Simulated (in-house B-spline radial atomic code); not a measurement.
# Cd³³⁺: excited configurations

How much energy does it take to promote electrons of Cd³³⁺ to other shells? Each configuration is solved by itself and compared with the reference.

The numbers are computed with in-house B-spline radial atomic code version 1 (Dirac-Hartree-Fock, average of configuration, Fermi nucleus, basis-set limit), except any that are marked as measured or tabulated.

## 1. Starting point

```
element       : cadmium (Z = 48)
charge        : +33
electrons     : 15
configuration : [Ne] 3s2 3p3
Hamiltonian   : Dirac-Coulomb
nucleus       : Fermi, rms radius 4.609 fm
```

The outer shells:

[Ne] 3s2 3p3
```
[Ne] core
3s [↑↓]
3p [↑ ][↑ ][↑ ]
```

The boxes draw the filling by Hund's rule, which heavy ions in jj coupling don't follow; these runs average over all states of the configuration.

The run's settings:

```ini
Z = 48
electrons = 15.0
configuration = [Ne] 3s2 3p3
hamiltonian = dirac
method = hf
spin_polarised = False
nucleus = fermi
rms_radius = 4.6087
mass_number = 114
atomic_mass = 113.903364998
speed_of_light = 137.035999084
```

This reference run was done before. Its total energy is -4738.839350 hartree, and its levels are (the highest eight at most):

```
orbital  occupation  energy (eV)  <r> (bohr)
  1s1/2           2     -28689.3     0.03038
  2s1/2           2     -5819.25      0.1291
  2p1/2           2     -5541.07      0.1096
  2p3/2           4     -5342.70      0.1145
  3s1/2           2     -2214.75      0.3191
  3p1/2           1     -2121.60      0.3049
  3p3/2           2     -2074.29      0.3123
```

## 2. Run with [He] 2s2 2p5 3s2 3p3 4s1

The settings differ from step 1 so:

```diff
@@ -2,3 +2,3 @@
 electrons = 15.0
-configuration = [Ne] 3s2 3p3
+configuration = [He] 2s2 2p5 3s2 3p3 4s1
 hamiltonian = dirac
```

Main fields of the result record, rounded:

```text
{
  "status": "converged",
  "iterations": 7,
  "energy [hartree]": {"total": -4583.23639083, "kinetic": 4845.59267122, "nuclear": -9986.48723317, "coulomb": 638.763924467, "exact_exchange": -81.1057533412},
  "breit [hartree]": {"gaunt": 3.524794, "retardation": -0.3180825, "frequency_dependence": -0.02764539},
  "qed [hartree]": {"self_energy": 2.914735, "uehling": -0.3690291, "wichmann_kroll": 0.007085224},
  "recoil [hartree]": 0.01732157,
  "total_with_corrections [hartree]": -4577.48721174,
  "orbitals [hartree, bohr; first row names the columns]": [
    ["name", "occ", "eps", "<r>"],
    ["1s1/2", 2.0, -1061.8937, 0.030357],
    ["2s1/2", 2.0, -218.16368, 0.12828],
    ["2p1/2", 1.6667, -208.97802, 0.10849],
    ["2p3/2", 3.3333, -201.57147, 0.11329],
    ["3s1/2", 2.0, -83.178691, 0.31488],
    ["3p1/2", 1.0, -79.863992, 0.30039],
    ["3p3/2", 2.0, -78.061469, 0.30774],
    ["4s1/2", 1.0, -42.917582, 0.59781]
  ],
  "sum_r [bohr^k]": {"-1": 208.0543, "1": 3.01917, "2": 1.066146},
  "energy_minus_base [hartree]": 155.602959,
  "energy_minus_base_with_corrections [hartree]": 155.379618
}
```

It took 0.3 s on 1 thread, shared host.

energy_minus_base is the energy less that of the reference run.

## 3. [Ne] 3s2 3p2 5f1

The settings differ from step 2 so:

```diff
@@ -2,3 +2,3 @@
 electrons = 15.0
-configuration = [He] 2s2 2p5 3s2 3p3 4s1
+configuration = [Ne] 3s2 3p2 5f1
 hamiltonian = dirac
```

From the record:

```text
{
  "status": "converged",
  "iterations": 7,
  "energy [hartree]": {"total": -4685.59863414, "kinetic": 4949.58710795, "nuclear": -10223.2961649, "coulomb": 677.607595662, "exact_exchange": -89.4971728101},
  "breit [hartree]": {"gaunt": 3.733622, "retardation": -0.342028, "frequency_dependence": -0.03132054},
  "qed [hartree]": {"self_energy": 2.898747, "uehling": -0.366704, "wichmann_kroll": 0.007041823},
  "recoil [hartree]": 0.0173872,
  "total_with_corrections [hartree]": -4679.68188877,
  "orbitals [hartree, bohr; first row names the columns]": [
    ["name", "occ", "eps", "<r>"],
    ["1s1/2", 2.0, -1057.0651, 0.030375],
    ["2s1/2", 2.0, -216.03236, 0.12891],
    ["2p1/2", 2.0, -205.88177, 0.10945],
    ["2p3/2", 4.0, -198.5679, 0.11432],
    ["3s1/2", 2.0, -82.600717, 0.31743],
    ["3p1/2", 0.66667, -79.429566, 0.30286],
    ["3p3/2", 1.3333, -77.668989, 0.31018],
    ["5f5/2", 0.42857, -23.561432, 0.90372],
    ["5f7/2", 0.57143, -23.53271, 0.90521]
  ],
  "sum_r [bohr^k]": {"-1": 212.9878, "1": 3.149676, "2": 1.511551},
  "energy_minus_base [hartree]": 53.2407161,
  "energy_minus_base_with_corrections [hartree]": 53.1849408
}
```

It took 0.48 s on 1 thread, shared host.

Radial density 4πr²n(r) and radial functions P(r) = rR(r):

```
r (bohr)      4πr²n    3p3/2    5f7/2
 0.00231      5.761   0.0084   0.0000
 0.00337      10.56   0.0171   0.0000
 0.00493      18.54   0.0349   0.0000
 0.00722      30.42   0.0700   0.0000
  0.0106      45.23   0.1374   0.0000
  0.0154      57.92   0.2551   0.0001
  0.0226      61.82   0.4551   0.0005
  0.0330      54.98   0.7401   0.0021
  0.0483      51.62   1.0564   0.0082
  0.0707      65.10   1.1992   0.0293
   0.103      69.54   0.8254   0.0936
   0.151      39.51  -0.2896   0.2630
   0.221      19.18  -1.6150   0.5863
   0.324      16.99  -1.9477   0.8907
   0.473      4.776  -1.0503   0.5467
   0.692     0.6487  -0.2178  -0.6837
    1.01      1.501  -0.0124  -1.2251
    1.48     0.2049  -0.0001  -0.4537
    2.17  0.0009983   0.0000  -0.0317
    3.17  6.057e-08   0.0000  -0.0002
```

On the record's full grid the radial density has clear maxima near r = 0.023, 0.086, 1.0 bohr.

X-ray form factor of the spherical density:

```
sinθ/λ (1/Å)  f (electrons)
           0         15.000
         0.1         14.891
         0.2         14.586
         0.3         14.145
         0.4         13.640
         0.6         12.639
         0.8         11.724
           1         10.807
         1.4          8.938
         1.8          7.434
         2.5          5.735
           4          3.306
           6          1.669
```

## 4. Run with [Ne] 3s2 3p2 7g1

The settings differ from step 3 so:

```diff
@@ -2,3 +2,3 @@
 electrons = 15.0
-configuration = [Ne] 3s2 3p2 5f1
+configuration = [Ne] 3s2 3p2 7g1
 hamiltonian = dirac
```

From the record:

```text
{
  "status": "converged",
  "iterations": 7,
  "energy [hartree]": {"total": -4673.8946634, "kinetic": 4937.85759007, "nuclear": -10190.5390381, "coulomb": 668.223927419, "exact_exchange": -89.4371427977},
  "breit [hartree]": {"gaunt": 3.733319, "retardation": -0.3419201, "frequency_dependence": -0.03133355},
  "qed [hartree]": {"self_energy": 2.898932, "uehling": -0.3667243, "wichmann_kroll": 0.007042211},
  "recoil [hartree]": 0.01732939,
  "total_with_corrections [hartree]": -4667.97801902,
  "orbitals [hartree, bohr; first row names the columns]": [
    ["name", "occ", "eps", "<r>"],
    ["1s1/2", 2.0, -1057.751, 0.030375],
    ["2s1/2", 2.0, -216.71901, 0.12891],
    ["2p1/2", 2.0, -206.56911, 0.10945],
    ["2p3/2", 4.0, -199.25494, 0.11432],
    ["3s1/2", 2.0, -83.21305, 0.31718],
    ["3p1/2", 0.66667, -80.047802, 0.30259],
    ["3p3/2", 1.3333, -78.283478, 0.3099],
    ["7g7/2", 0.44444, -11.843679, 1.8568],
    ["7g9/2", 0.55556, -11.838247, 1.8579]
  ],
  "sum_r [bohr^k]": {"-1": 212.3054, "1": 4.101435, "2": 4.483674},
  "energy_minus_base [hartree]": 64.9446868,
  "energy_minus_base_with_corrections [hartree]": 64.8888106
}
```

Run time: 0.5 s. Hardware: 1 thread, shared host.

## 5. Configuration [He] 2s2 2p5 3s2 3p3 4f1

The settings differ from step 4 so:

```diff
@@ -2,3 +2,3 @@
 electrons = 15.0
-configuration = [Ne] 3s2 3p2 7g1
+configuration = [He] 2s2 2p5 3s2 3p3 4f1
 hamiltonian = dirac
```

From the record:

```text
{
  "status": "converged",
  "iterations": 8,
  "energy [hartree]": {"total": -4577.37382805, "kinetic": 4837.66875269, "nuclear": -9974.9939728, "coulomb": 640.809539387, "exact_exchange": -80.8581473155},
  "breit [hartree]": {"gaunt": 3.506187, "retardation": -0.3156436, "frequency_dependence": -0.02775055},
  "qed [hartree]": {"self_energy": 2.900243, "uehling": -0.3673537, "wichmann_kroll": 0.007053381},
  "recoil [hartree]": 0.01732148,
  "total_with_corrections [hartree]": -4571.65377092,
  "orbitals [hartree, bohr; first row names the columns]": [
    ["name", "occ", "eps", "<r>"],
    ["1s1/2", 2.0, -1061.9209, 0.030356],
    ["2s1/2", 2.0, -217.97802, 0.12826],
    ["2p1/2", 1.6667, -208.84953, 0.10845],
    ["2p3/2", 3.3333, -201.43536, 0.11325],
    ["3s1/2", 2.0, -82.887575, 0.31518],
    ["3p1/2", 1.0, -79.620141, 0.30057],
    ["3p3/2", 2.0, -77.819602, 0.30793],
    ["4f5/2", 0.42857, -37.088573, 0.50629],
    ["4f7/2", 0.57143, -37.032086, 0.50762]
  ],
  "sum_r [bohr^k]": {"-1": 207.8149, "1": 2.929326, "2": 0.9527239},
  "energy_minus_base [hartree]": 161.465522,
  "energy_minus_base_with_corrections [hartree]": 161.213059
}
```

It took 0.47 s on 1 thread, shared host.

## 6. Run with [Ne] 3s1 3p3 6d1

The settings differ from step 5 so:

```diff
@@ -2,3 +2,3 @@
 electrons = 15.0
-configuration = [He] 2s2 2p5 3s2 3p3 4f1
+configuration = [Ne] 3s1 3p3 6d1
 hamiltonian = dirac
```

From the record:

```text
{
  "status": "converged",
  "iterations": 7,
  "energy [hartree]": {"total": -4674.18952001, "kinetic": 4935.15843728, "nuclear": -10193.2767631, "coulomb": 671.579469507, "exact_exchange": -87.6506637032},
  "breit [hartree]": {"gaunt": 3.75447, "retardation": -0.3492816, "frequency_dependence": -0.03270408},
  "qed [hartree]": {"self_energy": 2.861815, "uehling": -0.3621677, "wichmann_kroll": 0.006955903},
  "recoil [hartree]": 0.01710863,
  "total_with_corrections [hartree]": -4668.29332435,
  "orbitals [hartree, bohr; first row names the columns]": [
    ["name", "occ", "eps", "<r>"],
    ["1s1/2", 2.0, -1057.2502, 0.030378],
    ["2s1/2", 2.0, -216.24769, 0.12912],
    ["2p1/2", 2.0, -206.19296, 0.10948],
    ["2p3/2", 4.0, -198.88369, 0.11436],
    ["3s1/2", 1.0, -83.297923, 0.31703],
    ["3p1/2", 1.0, -79.62099, 0.30289],
    ["3p3/2", 2.0, -77.852679, 0.31027],
    ["6d3/2", 0.4, -16.745874, 1.435],
    ["6d5/2", 0.6, -16.702691, 1.4391]
  ],
  "sum_r [bohr^k]": {"-1": 212.3624, "1": 3.6733, "2": 2.908104},
  "energy_minus_base [hartree]": 64.6498302,
  "energy_minus_base_with_corrections [hartree]": 64.5735052
}
```

Run time: 0.47 s. Hardware: 1 thread, shared host.

## 7. The excitation energies

| net move | configuration | energy above the reference (eV) | with Breit, QED, recoil (eV) | largest <r> (bohr) |
| --- | --- | --- | --- | --- |
| 3p → 5f | [Ne] 3s2 3p2 5f1 | 1448.75 | 1447.24 | 0.905 |
| 3s → 6d | [Ne] 3s1 3p3 6d1 | 1759.21 | 1757.13 | 1.44 |
| 3p → 7g | [Ne] 3s2 3p2 7g1 | 1767.23 | 1765.71 | 1.86 |
| 2p → 4s | [He] 2s2 2p5 3s2 3p3 4s1 | 4234.17 | 4228.09 | 0.598 |
| 2p → 4f | [He] 2s2 2p5 3s2 3p3 4f1 | 4393.70 | 4386.83 | 0.508 |

Quantum defects of the promoted electron, δ = n − ζ/√(−2ε) with ζ = 34 and ε its orbital energy in hartree:

| promotion | δ |
| --- | --- |
| 3p → 5f | 0.045 |
| 3s → 6d | 0.120 |
| 3p → 7g | 0.013 |
| 2p → 4s | 0.330 |
| 2p → 4f | 0.051 |

**Reading.** The energies run from 1448.75 eV (3p → 5f) to 4393.70 eV (2p → 4f). Koopmans' estimate of the ionisation threshold is 2074.29 eV; 2 configurations exceed it by over 2 % and could autoionise. Two partly filled shells share a symmetry and can mix in the average, which may lower the energy, for: 2p → 4s; 2p → 4f. These are averages over configurations, without correlation, not spectroscopic levels.
